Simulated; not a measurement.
# CrSBr: the cost of one run

Computed with an electronic-structure code (DFT PBE+D3(BJ), scalar-relativistic, plane waves, PAW, and further levels as typed in the inputs, unless a step's input says otherwise).

### Step 1. The starting structure

The structure is orthorhombic, space group Pmmn (No. 59). The conventional cell has a = 3.500 Å, b = 4.750 Å, c = 7.940 Å, α = 90.00°, β = 90.00°, γ = 90.00°. Cr (site symmetry mm2) is surrounded by 4 S at 2.32 to 2.41 Å and 2 Br at 2.43 Å. S (site symmetry mm2) is surrounded by 4 Cr at 2.32 to 2.41 Å. Br (site symmetry mm2) has 2 Cr at 2.43 Å as nearest neighbours.

Coordinates:

```cif
data_structure
_symmetry_space_group_name_H-M 'Pmmn:1'
_symmetry_Int_Tables_number 59
_cell_length_a 3.5000
_cell_length_b 4.7500
_cell_length_c 7.9400
_cell_angle_alpha 90.000
_cell_angle_beta 90.000
_cell_angle_gamma 90.000
_cell_volume 132.00
loop_
_atom_site_label
_atom_site_type_symbol
_atom_site_symmetry_multiplicity
_atom_site_Wyckoff_symbol
_atom_site_fract_x
_atom_site_fract_y
_atom_site_fract_z
_atom_site_occupancy
Cr1 Cr 2 b 0.50000 0.00000 0.87874 1
S1 S 2 a 0.50000 0.50000 0.92950 1
Br1 Br 2 a 0.00000 0.00000 0.66596 1
```

### Step 2. Relaxing the atoms: CrSBr, moments ++

File input.yaml:

```yaml
crystal:
  lattice:
    - [3.5, 0.0, 0.0]
    - [0.0, 4.75, 0.0]
    - [0.0, 0.0, 7.94]
  atoms:
    - { symbol: Cr, position: [0.5, 0.0, 0.8787434], spin: 3.0 }
    - { symbol: Cr, position: [0.0, 0.5, 0.1212566], spin: 3.0 }
    - { symbol: S, position: [0.5, 0.5, 0.92950143] }
    - { symbol: S, position: [0.0, 0.0, 0.07049857] }
    - { symbol: Br, position: [0.0, 0.0, 0.66595786] }
    - { symbol: Br, position: [0.5, 0.5, 0.33404214] }
magnetization:
  spin_polarized: true
scf:
  occupations: { method: fermi_dirac, width: 0.05 }
  n_extra_bands: 10
output:
  forces: true
  stress: true
  populations: true
  write_density: true
  write_potential: true
  elf: true
  volumetric_format: npy
kpoints:
  mp_grid: { grid: [8, 6, 4] }
hamiltonian:
  xc: pbe
  dispersion: d3bj
relax:
  f_tol: 0.01
  max_steps: 100
```

Run with:

```
> dft run input.yaml --threads 8 --pin off --max-ram 24576MiB --backend cpu --events-out ev --progress --plain --runs-dir out
```

Q: Estimate wall time and peak memory on 8 threads of AMD EPYC 7R43 (Zen 3), shared host.

About 50 s, with a peak of 0.92 GiB.
